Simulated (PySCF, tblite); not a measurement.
# C₅H₈N₂: changes of charge, electronic excitations, EPR parameters

What do calculations give for the changes of charge, electronic excitations, EPR parameters of C₅H₈N₂ (`Cc1cc(C)[nH]n1`)?

Computed with tblite 0.8.0 and PySCF 2.14.0 and routines of our own; the level stands in each step. Atoms count from 0.

### Step 1. The system as given

15 atoms, charge 0, multiplicity 1; geometry from: start built from the parent or by distance geometry.

### Step 2. Optimising the geometry with GFN2-xTB

The job: settings as JSON, then the geometry in Å.

```
{"job": {"kind": "relax", "xc": "GFN2-xTB", "basis": "xTB"}, "charge": 0, "multiplicity": 1}
C      2.615000    -0.186500     0.039600
C      1.166600     0.281400    -0.059700
C      0.130300    -0.604000     0.100600
C     -1.024200     0.192100    -0.054800
C     -2.397000    -0.416800     0.064400
N     -0.658000     1.439000    -0.244800
N      0.692000     1.511200    -0.249600
H      3.295800     0.615800     0.359100
H      2.628700    -0.994500     0.805500
H      2.838600    -0.629800    -0.939800
H      0.174800    -1.682900     0.265800
H     -2.416200    -1.295400    -0.660300
H     -3.204900     0.324600    -0.170000
H     -2.540100    -0.786800     1.067400
H     -1.310300     2.248700    -0.367200
```

Command:

```bash
$ OMP_NUM_THREADS=1 python redox_run.py task.json out
```

The driver reads the jobs from task.json and runs them one after another.

The log of the run:

```text
step      E/eV     max force
  0    -560.65396    3.272
  1    -560.85831    1.792
  2    -560.93655    0.847
  3    -560.98102    0.424
  4    -560.99606    0.315
  5    -561.00687    0.270
  6    -561.02024    0.306
  7    -561.03775    0.349
  8    -561.05114    0.318
  9    -561.06058    0.359
 10    -561.07005    0.361
 11    -561.08255    0.317
 12    -561.09771    0.328
 13    -561.11112    0.276
 14    -561.12080    0.225
 15    -561.12845    0.252
 16    -561.13448    0.217
 17    -561.13873    0.160
 18    -561.14124    0.105
 19    -561.14260    0.094
 20    -561.14341    0.081
 21    -561.14395    0.057
 22    -561.14431    0.045
 23    -561.14457    0.042
 24    -561.14473    0.028
 25    -561.14483    0.021
 26    -561.14489    0.023
 27    -561.14494    0.021
 28    -561.14499    0.018
 29    -561.14504    0.019
 30    -561.14509    0.018
 31    -561.14513    0.016
 32    -561.14516    0.012
 33    -561.14519    0.013
 34    -561.14522    0.015
 35    -561.14526    0.018
 36    -561.14529    0.016
 37    -561.14531    0.012
 38    -561.14532    0.011
 39    -561.14534    0.014
 40    -561.14536    0.021
 41    -561.14542    0.025
 42    -561.14550    0.029
 43    -561.14562    0.037
 44    -561.14574    0.049
 45    -561.14591    0.059
 46    -561.14619    0.066
 47    -561.14660    0.070
 48    -561.14716    0.071
 49    -561.14776    0.054
 50    -561.14827    0.045
 51    -561.14843    0.103
 52    -561.14886    0.085
 53    -561.14928    0.060
 54    -561.14967    0.052
 55    -561.14985    0.031
 56    -561.15005    0.035
 57    -561.15016    0.018
 58    -561.15020    0.017
 59    -561.15025    0.015
 60    -561.15031    0.015
 61    -561.15036    0.012
 62    -561.15040    0.012
 63    -561.15042    0.011
 64    -561.15043    0.010
 65    -561.11078    0.872
 66    -561.13706    0.453
 67    -561.14688    0.268
 68    -561.14806    0.166
 69    -561.14864    0.057
 70    -561.14872    0.028
 71    -561.14876    0.017
 72    -561.14879    0.009
```

Along the way: (not every step is listed) (the energy doesn't fall at every step)

```csv
step,energy from step 0 (eV),largest force (eV/Å)
0,0.0000,3.2718
1,-0.2043,1.7924
2,-0.2826,0.8470
3,-0.3271,0.4238
4,-0.3421,0.3145
5,-0.3529,0.2696
6,-0.3663,0.3060
7,-0.3838,0.3493
8,-0.3972,0.3179
13,-0.4572,0.2763
18,-0.4873,0.1047
23,-0.4906,0.0416
28,-0.4910,0.0184
33,-0.4912,0.0125
38,-0.4914,0.0112
43,-0.4917,0.0375
48,-0.4932,0.0707
53,-0.4953,0.0601
58,-0.4962,0.0173
63,-0.4965,0.0108
67,-0.4929,0.2683
68,-0.4941,0.1660
69,-0.4947,0.0572
70,-0.4948,0.0277
71,-0.4948,0.0173
72,-0.4948,0.0095
```

Close pairs (by a distance rule), those that changed most:

```csv
bond,before (Å),after (Å),change (Å)
C4–H11,1.139,1.089,-0.050
N5–H14,1.047,1.008,-0.039
C3–N5,1.313,1.352,+0.039
C0–C1,1.525,1.487,-0.039
C1–C2,1.372,1.409,+0.036
C2–C3,1.411,1.377,-0.034
C4–H12,1.121,1.088,-0.033
C0–H8,1.113,1.089,-0.024
```

The final coordinates are the input of the step that follows.

### Step 3. Harmonic vibrations with GFN2-xTB

The job: settings as JSON, then the geometry in Å.

```
{"job": {"kind": "ir", "xc": "GFN2-xTB", "basis": "xTB"}, "charge": 0, "multiplicity": 1}
C      2.634262    -0.113885     0.026154
C      1.176352     0.175260    -0.003631
C      0.113111    -0.747130     0.049192
C     -1.034075     0.012560    -0.011201
C     -2.470648    -0.366430     0.003853
N     -0.619857     1.297191    -0.092493
N      0.710604     1.408593    -0.089405
H      3.189746     0.811773    -0.091334
H      2.910294    -0.577694     0.972399
H      2.900943    -0.798562    -0.777572
H      0.183505    -1.813375     0.120978
H     -2.685221    -1.072382    -0.796970
H     -3.098177     0.512683    -0.125954
H     -2.728379    -0.843253     0.948915
H     -1.191826     2.124444    -0.153263
```

The log of the run:

```text
mode    cm-1     km/mol
  1     -58.7      0.07
  2      67.9      0.08
  3     177.3      1.57
  4     248.5      2.35
  5     328.0      2.18
  6     373.0      2.66
  7     537.0     34.95
  8     601.9      0.68
  9     622.4     10.90
 10     649.1     33.86
 11     754.7      2.16
 12     811.2      9.40
 13     987.8      4.80
 14     992.7     12.61
 15    1017.7     22.14
 16    1023.9      3.33
 17    1033.8     11.89
 18    1037.7      4.69
 19    1122.2      1.85
 20    1174.8     34.21
 21    1249.8     39.12
 22    1385.2     40.08
 23    1391.9      6.91
 24    1404.9     10.79
 25    1457.5     38.49
 26    1470.7      4.33
 27    1473.0      6.73
 28    1475.7      6.81
 29    1487.9      2.31
 30    1515.4      5.66
 31    1578.3     35.79
 32    3004.9     26.56
 33    3006.9     25.66
 34    3017.3     28.68
 35    3022.5     22.54
 36    3034.4     27.36
 37    3061.0     17.24
 38    3176.9     26.43
 39    3454.5      9.04
ZPE 324.721  H(298)-E 346.591  G(298)-E 242.968 kJ/mol  S 347.55 J/(mol K)
```

Which atoms move in the most intense modes:

```csv
cm⁻¹,km/mol,atoms
537,35.0,"N5 36 %, H14 36 %, C3 17 %"
649,33.9,"H14 31 %, N6 30 %, C1 26 %"
1175,34.2,"H14 51 %, N6 22 %, N5 11 %"
1250,39.1,"N5 25 %, N6 22 %, C3 20 %, H14 15 %"
1385,40.1,"C1 21 %, N5 18 %, N6 17 %, C3 10 %"
1458,38.5,"C1 21 %, C3 21 %, C2 11 %"
1578,35.8,"C3 39 %, C2 23 %, C1 20 %"
3017,28.7,"H9 67 %, H8 28 %"
```

### Step 4. Geometry optimisation at PBE0-D3(BJ)/ma-def2-SVP

Settings changed since step 3:

```diff
@@ -1,2 +1,2 @@
-{"job": {"kind": "ir", "xc": "GFN2-xTB", "basis": "xTB"}, "charge": 0, "multiplicity": 1}
+{"job": {"xc": "PBE0", "basis": "ma-def2-SVP", "d3": "d3bj", "grid": 1, "kind": "geom"}, "charge": 0, "multiplicity": 1}
 C      2.634262    -0.113885     0.026154
```

The log of the run:

```text
step   0  E = -304.28736541  max force = 0.012739
step   1  E = -304.28867575  max force = 0.002501
step   2  E = -304.28869512  max force = 0.000273
step   3  E = -304.28869763  max force = 0.000257
optimisation converged
```

It took 38 s on 1 thread of Intel Xeon, shared host; peak memory 0.65 GiB.

Step by step:

```csv
step,energy from step 0 (eV),largest force component (eV/Å)
0,0.0000,0.6551
1,-0.0357,0.1286
2,-0.0362,0.0140
3,-0.0363,0.0132
```

Close pairs (by a distance rule), those that changed most:

```csv
bond,before (Å),after (Å),change (Å)
C2–H10,1.071,1.088,+0.017
C0–H8,1.089,1.101,+0.012
C0–H7,1.086,1.098,+0.012
C0–H9,1.089,1.101,+0.012
C4–H12,1.088,1.100,+0.012
C4–H13,1.089,1.101,+0.011
C4–H11,1.089,1.100,+0.011
C1–C2,1.409,1.419,+0.010
```

The final coordinates are the input of the step that follows.

```csv
at the end point,value
point group (found at 0.08 Å tolerance),C1
"rotational constants (GHz, main isotopes)","7.338, 1.957, 1.576"
dipole moment (D),2.65
```

### Step 5. Single point (C5H8N2): wB97X-D3(BJ)/ma-def2-TZVP

Geometry: PBE0-D3(BJ)/ma-def2-SVP.

The job: settings as JSON, then the geometry in Å.

```
{"job": {"kind": "sp", "xc": "wB97X", "basis": "ma-def2-TZVP", "d3": "d3bj", "grid": 2}, "charge": 0, "multiplicity": 1}
C      2.647238    -0.097405     0.021248
C      1.181171     0.170788    -0.005847
C      0.113550    -0.762866     0.033729
C     -1.041306    -0.000007    -0.011902
C     -2.484344    -0.367431     0.004309
N     -0.614165     1.284213    -0.072174
N      0.713988     1.411746    -0.071102
H      3.200368     0.845047    -0.084357
H      2.950261    -0.571821     0.967886
H      2.946858    -0.771097    -0.796254
H      0.177632    -1.847363     0.088565
H     -2.721161    -1.084085    -0.795843
H     -3.122774     0.516240    -0.140286
H     -2.769356    -0.830857     0.961344
H     -1.189420     2.114371    -0.121395
```

The log of the run:

```text
coarse grid: 12520 points
cycle   1  E = -305.0699659683  dE =  1.493e+00  |g| = 3.904e-01  |ddm| = 3.395e+00
cycle   2  E = -305.0889646625  dE = -1.900e-02  |g| = 3.444e-01  |ddm| = 1.024e+00
cycle   3  E = -305.1115956031  dE = -2.263e-02  |g| = 6.676e-02  |ddm| = 3.112e-01
cycle   4  E = -305.1125960726  dE = -1.000e-03  |g| = 1.999e-02  |ddm| = 1.133e-01
cycle   5  E = -305.1126956965  dE = -9.962e-05  |g| = 6.513e-03  |ddm| = 3.970e-02
cycle   6  E = -305.1127093181  dE = -1.362e-05  |g| = 2.340e-03  |ddm| = 1.532e-02
cycle   7  E = -305.1127111698  dE = -1.852e-06  |g| = 1.049e-03  |ddm| = 5.497e-03
final grid: 121000 points
cycle   8  E = -305.0889568902  dE = -5.529e-05  |g| = 3.109e-03  |ddm| = 9.006e-02
cycle   9  E = -305.0889582863  dE = -1.396e-06  |g| = 2.335e-03  |ddm| = 9.266e-03
cycle  10  E = -305.0889593085  dE = -1.022e-06  |g| = 5.319e-04  |ddm| = 1.950e-03
cycle  11  E = -305.0889593800  dE = -7.154e-08  |g| = 2.973e-04  |ddm| = 1.008e-03
cycle  12  E = -305.0889594042  dE = -2.423e-08  |g| = 5.191e-05  |ddm| = 4.014e-04
cycle  13  E = -305.0889594063  dE = -2.103e-09  |g| = 3.553e-05  |ddm| = 1.763e-04
converged SCF energy = -305.0889594063
```

Run time: 36 s. Hardware: 1 thread of Intel Xeon, shared host; peak memory 1.2 GiB.

The fields below are evaluated on a grid from the run's orbitals.

Frontier orbitals at wB97X/ma-def2-TZVP, with the share of their density that lies nearest to each atom:

```csv
orbital,energy (eV),lies on
HOMO,-9.03,N6 35 %; C3 28 %; C2 16 %
LUMO,0.86,"H12, H13 about 24 % each; H11, H14 about 18 % each; H10 8 %"
```

ELF in a plane through or near 11 of the atoms.

Values, 10 rows by 14 columns:
```
0.00 0.00 0.00 0.00 0.00 0.00 0.00 0.00 0.00 0.00 0.00 0.00 0.00 0.00
0.00 0.00 0.00 0.00 0.00 0.01 0.01 0.00 0.01 0.00 0.00 0.00 0.00 0.00
0.00 0.00 0.00 0.00 0.05 0.86 0.68 0.03 0.94 0.81 0.00 0.00 0.00 0.00
0.00 0.00 0.81 0.94 0.02 0.84 0.45 0.67 0.88 0.30 0.18 0.74 0.01 0.00
0.00 0.02 0.95 1.00 0.47 0.55 0.73 0.48 0.85 0.14 0.98 0.99 0.33 0.00
0.00 0.00 0.12 0.41 0.27 0.44 0.89 0.66 0.19 0.91 0.16 0.46 0.03 0.00
0.00 0.00 0.05 0.44 0.32 0.06 0.72 0.72 0.17 0.27 0.65 0.18 0.00 0.00
0.00 0.00 0.00 0.02 0.01 0.06 0.99 1.00 0.20 0.01 0.06 0.01 0.00 0.00
0.00 0.00 0.00 0.00 0.00 0.00 0.14 0.20 0.00 0.00 0.00 0.00 0.00 0.00
0.00 0.00 0.00 0.00 0.00 0.00 0.00 0.00 0.00 0.00 0.00 0.00 0.00 0.00
```
The map spans 11.6 Å across and 9.5 Å up, centred on the molecule. Atoms in the plane (x, y in Å): C0 (-2.6, -0.1), C1 (-1.2, 0.2), C2 (-0.1, -0.8), C3 (1.0, 0.0), C4 (2.5, -0.3), N5 (0.6, 1.3), N6 (-0.7, 1.4), H7 (-3.2, 0.8), H10 (-0.2, -1.9), H12 (3.1, 0.6), H14 (1.2, 2.1).

log10 of the density (e/Å³) in the same plane.

Values, 10 rows by 14 columns:
```
-4.0 -4.0 -4.0 -4.0 -4.0 -4.0 -4.0 -4.0 -4.0 -4.0 -4.0 -4.0 -4.0 -4.0
-4.0 -4.0 -4.0 -4.0 -3.4 -2.8 -2.7 -3.0 -2.8 -3.2 -4.0 -4.0 -4.0 -4.0
-4.0 -4.0 -3.4 -3.0 -2.3 -1.3 -1.0 -1.3 -0.7 -1.5 -2.9 -3.5 -4.0 -4.0
-4.0 -3.2 -1.9 -1.2 -1.4 -0.1  0.8  0.3  0.4 -1.0 -1.7 -1.9 -2.9 -4.0
-4.0 -2.7 -1.1  0.3 -0.4  0.0  0.3  0.1  0.3 -0.7 -0.2 -0.7 -2.2 -3.7
-4.0 -2.8 -1.3  0.0  0.6  0.2  0.3  0.2  1.1  0.3  0.6 -0.7 -2.2 -3.7
-4.0 -3.2 -1.8 -0.8 -0.8 -1.1  0.0  0.2 -0.8 -0.7 -0.3 -1.2 -2.7 -4.0
-4.0 -4.0 -3.0 -2.4 -2.4 -2.0 -0.7 -0.5 -1.7 -2.2 -2.0 -2.5 -3.4 -4.0
-4.0 -4.0 -4.0 -4.0 -3.9 -3.2 -2.4 -2.4 -3.0 -3.6 -3.6 -3.9 -4.0 -4.0
-4.0 -4.0 -4.0 -4.0 -4.0 -4.0 -4.0 -4.0 -4.0 -4.0 -4.0 -4.0 -4.0 -4.0
```
The map spans 11.6 Å across and 9.5 Å up, centred on the molecule. Atoms in the plane (x, y in Å): C0 (-2.6, -0.1), C1 (-1.2, 0.2), C2 (-0.1, -0.8), C3 (1.0, 0.0), C4 (2.5, -0.3), N5 (0.6, 1.3), N6 (-0.7, 1.4), H7 (-3.2, 0.8), H10 (-0.2, -1.9), H12 (3.1, 0.6), H14 (1.2, 2.1).

On the surface of density 0.002 e/bohr³ the electrostatic potential runs from -1.83 V near N6 to 2.13 V near H14.

### Step 6. Single point (C5H8N2+ (doublet)): wB97X-D3(BJ)/ma-def2-TZVP

Geometry: PBE0-D3(BJ)/ma-def2-SVP, that of another charge or spin state.

Settings changed since step 5:

```diff
@@ -1,2 +1,2 @@
-{"job": {"kind": "sp", "xc": "wB97X", "basis": "ma-def2-TZVP", "d3": "d3bj", "grid": 2}, "charge": 0, "multiplicity": 1}
+{"job": {"kind": "sp", "xc": "wB97X", "basis": "ma-def2-TZVP", "d3": "d3bj", "grid": 2}, "charge": 1, "multiplicity": 2}
 C      2.647238    -0.097405     0.021248
```

The log of the run:

```text
final grid: 121000 points
cycle   1  E = -304.7669824919  dE = -9.298e-10  |g| = 1.767e-05  |ddm| = 4.194e-05
converged SCF energy = -304.7669824919
```

It took 2.7 min on 1 thread of Intel Xeon, shared host; peak memory 1.6 GiB.

### Step 7. Geometry optimisation with GFN2-xTB

This step treats C₅H₈N₂+ (doublet), labelled `C[C]1C=C(C)[NH+]=N1` (the label fixes atoms and charge, not where charge and spin sit).

The job: settings as JSON, then the geometry in Å.

```
{"job": {"kind": "relax", "xc": "GFN2-xTB", "basis": "xTB"}, "charge": 1, "multiplicity": 2}
C      2.663500    -0.103500     0.016000
C      1.170400     0.179400    -0.028900
C      0.131000    -0.770500     0.036900
C     -1.043800     0.014600    -0.032500
C     -2.487600    -0.371300     0.015600
N     -0.625200     1.282500    -0.081000
N      0.714400     1.417600    -0.082100
H      3.211800     0.854100    -0.079300
H      2.959300    -0.578700     0.966700
H      2.937500    -0.773800    -0.791000
H      0.170700    -1.851300     0.081700
H     -2.729600    -1.090800    -0.796000
H     -3.133900     0.518600    -0.123700
H     -2.761900    -0.832800     0.952500
H     -1.196900     2.131300    -0.120900
```

The log of the run:

```text
step      E/eV     max force
  0    -547.55602    3.061
  1    -547.73134    1.233
  2    -547.78695    1.125
  3    -547.78322    1.405
  4    -547.81695    0.304
  5    -547.82080    0.187
  6    -547.82943    0.219
  7    -547.83211    0.166
  8    -547.83483    0.099
  9    -547.83611    0.089
 10    -547.83693    0.060
 11    -547.83719    0.036
 12    -547.83734    0.033
 13    -547.83745    0.028
 14    -547.83752    0.023
 15    -547.83756    0.015
 16    -547.83759    0.015
 17    -547.83762    0.020
 18    -547.83766    0.020
 19    -547.83769    0.019
 20    -547.83772    0.014
 21    -547.83775    0.015
 22    -547.83777    0.017
 23    -547.83779    0.012
 24    -547.83780    0.012
 25    -547.83782    0.009
 26    -547.80941    0.843
 27    -547.82989    0.397
 28    -547.83741    0.235
 29    -547.83844    0.151
 30    -547.83900    0.056
 31    -547.83907    0.032
 32    -547.83911    0.016
 33    -547.83914    0.012
 34    -547.83915    0.011
 35    -547.83917    0.010
```

Step by step: (not every step is listed) (the energy doesn't fall at every step)

```csv
step,energy from step 0 (eV),largest force (eV/Å)
0,0.0000,3.0615
1,-0.1753,1.2330
2,-0.2309,1.1246
3,-0.2272,1.4048
4,-0.2609,0.3042
5,-0.2648,0.1874
6,-0.2734,0.2192
7,-0.2761,0.1659
8,-0.2788,0.0995
10,-0.2809,0.0597
12,-0.2813,0.0326
14,-0.2815,0.0233
16,-0.2816,0.0149
18,-0.2816,0.0200
20,-0.2817,0.0142
22,-0.2817,0.0171
24,-0.2818,0.0116
26,-0.2534,0.8432
28,-0.2814,0.2354
30,-0.2830,0.0560
31,-0.2831,0.0323
32,-0.2831,0.0158
33,-0.2831,0.0119
34,-0.2831,0.0110
35,-0.2831,0.0101
```

Distances of close pairs at the start and the end, largest changes first:

```csv
bond,before (Å),after (Å),change (Å)
N5–N6,1.346,1.274,-0.072
C0–C1,1.520,1.454,-0.067
C3–N5,1.336,1.402,+0.066
C1–N6,1.321,1.385,+0.064
C3–C4,1.495,1.458,-0.037
C2–C3,1.415,1.381,-0.034
C4–H12,1.109,1.087,-0.022
C0–H7,1.108,1.087,-0.020
```

The next job starts from the end point, and lists it.

### Step 8. Infrared spectrum with GFN2-xTB

The job: settings as JSON, then the geometry in Å.

```
{"job": {"kind": "ir", "xc": "GFN2-xTB", "basis": "xTB"}, "charge": 1, "multiplicity": 2}
C      2.616106    -0.090170     0.018105
C      1.179378     0.129766    -0.005914
C      0.108588    -0.770950     0.043776
C     -1.041198    -0.008316    -0.011329
C     -2.457523    -0.354450     0.003581
N     -0.595046     1.318263    -0.090699
N      0.675126     1.416917    -0.090658
H      3.147723     0.853177     0.114302
H      2.893930    -0.788010     0.813014
H      2.945025    -0.585871    -0.904124
H      0.173500    -1.837515     0.110160
H     -2.679644    -1.092282    -0.772067
H     -3.093358     0.517310    -0.126502
H     -2.717708    -0.849578     0.944667
H     -1.176050     2.149777    -0.145362
```

The log of the run:

```text
mode    cm-1     km/mol
  1     -96.9     11.06
  2     -73.1      4.36
  3     143.6      7.69
  4     254.1      5.20
  5     290.6      7.26
  6     371.5      4.44
  7     535.6      1.52
  8     589.1      1.41
  9     599.6      0.64
 10     693.4     42.48
 11     717.5     70.23
 12     835.8     17.18
 13     922.6     80.40
 14     938.0     22.99
 15     953.4     13.95
 16     955.0      7.23
 17     965.2    113.92
 18    1000.7     25.08
 19    1119.1      0.38
 20    1158.6      7.08
 21    1233.4     43.50
 22    1301.5    328.23
 23    1316.0    483.15
 24    1321.6    148.08
 25    1348.0    293.20
 26    1361.5     20.90
 27    1383.0     69.60
 28    1403.9     73.15
 29    1431.3      3.28
 30    1464.6    486.87
 31    1536.7     84.60
 32    2905.5     68.85
 33    2943.5     31.98
 34    2968.5    203.64
 35    2982.7     84.20
 36    3058.7     10.15
 37    3061.3     16.35
 38    3195.4      4.86
 39    3351.3     99.68
ZPE 315.705  H(298)-E 337.831  G(298)-E 231.995 kJ/mol  S 354.98 J/(mol K)
```

The strongest bands and the atoms that carry them (share of the mass-weighted mode):

```csv
cm⁻¹,km/mol,atoms
965,113.9,"H10 28 %, C2 22 %, N6 16 %"
1302,328.2,"H7 24 %, H9 22 %, C1 13 %, H8 12 %"
1316,483.1,"H9 35 %, H8 32 %"
1322,148.1,"H7 24 %, C1 18 %, H8 17 %"
1348,293.2,"H11 30 %, H13 29 %, C4 11 %"
1465,486.9,"C1 42 %, C2 16 %, C0 12 %"
2968,203.6,H8 80 %
3351,99.7,H14 93 %
```

### Step 9. Geometry optimisation at PBE0-D3(BJ)/ma-def2-SVP

This step treats C5H8N2+ (doublet), labelled `C[C]1C=C(C)[NH+]=N1` (the label fixes atoms and charge, not where charge and spin sit).

Settings changed since step 8:

```diff
@@ -1,2 +1,2 @@
-{"job": {"kind": "ir", "xc": "GFN2-xTB", "basis": "xTB"}, "charge": 1, "multiplicity": 2}
+{"job": {"xc": "PBE0", "basis": "ma-def2-SVP", "d3": "d3bj", "grid": 1, "kind": "geom"}, "charge": 1, "multiplicity": 2}
 C      2.616106    -0.090170     0.018105
```

The log of the run:

```text
step   0  E = -303.97454497  max force = 0.022279
step   1  E = -303.97638441  max force = 0.005571
step   2  E = -303.97651459  max force = 0.001132
step   3  E = -303.97675737  max force = 0.004201
step   4  E = -303.97618156  max force = 0.017735
step   5  E = -303.97725384  max force = 0.009648
step   6  E = -303.97742135  max force = 0.007359
step   7  E = -303.97774772  max force = 0.002188
step   8  E = -303.97777565  max force = 0.000466
step   9  E = -303.97777559  max force = 0.000085
optimisation converged
```

Wall time 3.1 min (1 thread of Intel Xeon, shared host); peak memory 0.7 GiB.

The steps of the relaxation: (the energy doesn't fall at every step)

```csv
step,energy from step 0 (eV),largest force component (eV/Å)
0,0.0000,1.1456
1,-0.0501,0.2865
2,-0.0536,0.0582
3,-0.0602,0.2160
4,-0.0445,0.9120
5,-0.0737,0.4961
6,-0.0783,0.3784
7,-0.0872,0.1125
8,-0.0879,0.0240
9,-0.0879,0.0044
```

Close pairs (by a distance rule), those that changed most:

```csv
bond,before (Å),after (Å),change (Å)
C1–N6,1.385,1.415,+0.030
C2–C3,1.381,1.406,+0.025
C1–C2,1.400,1.381,-0.019
C0–H7,1.087,1.105,+0.017
C2–H10,1.071,1.088,+0.017
N5–N6,1.274,1.286,+0.012
C3–N5,1.402,1.389,-0.012
C0–C1,1.454,1.465,+0.012
```

The end geometry stands in the next job.

```csv
at the end point,value
"rotational constants (GHz, main isotopes)","7.096, 1.989, 1.584"
⟨S²⟩,0.762
```

[end of part 1 of 4]
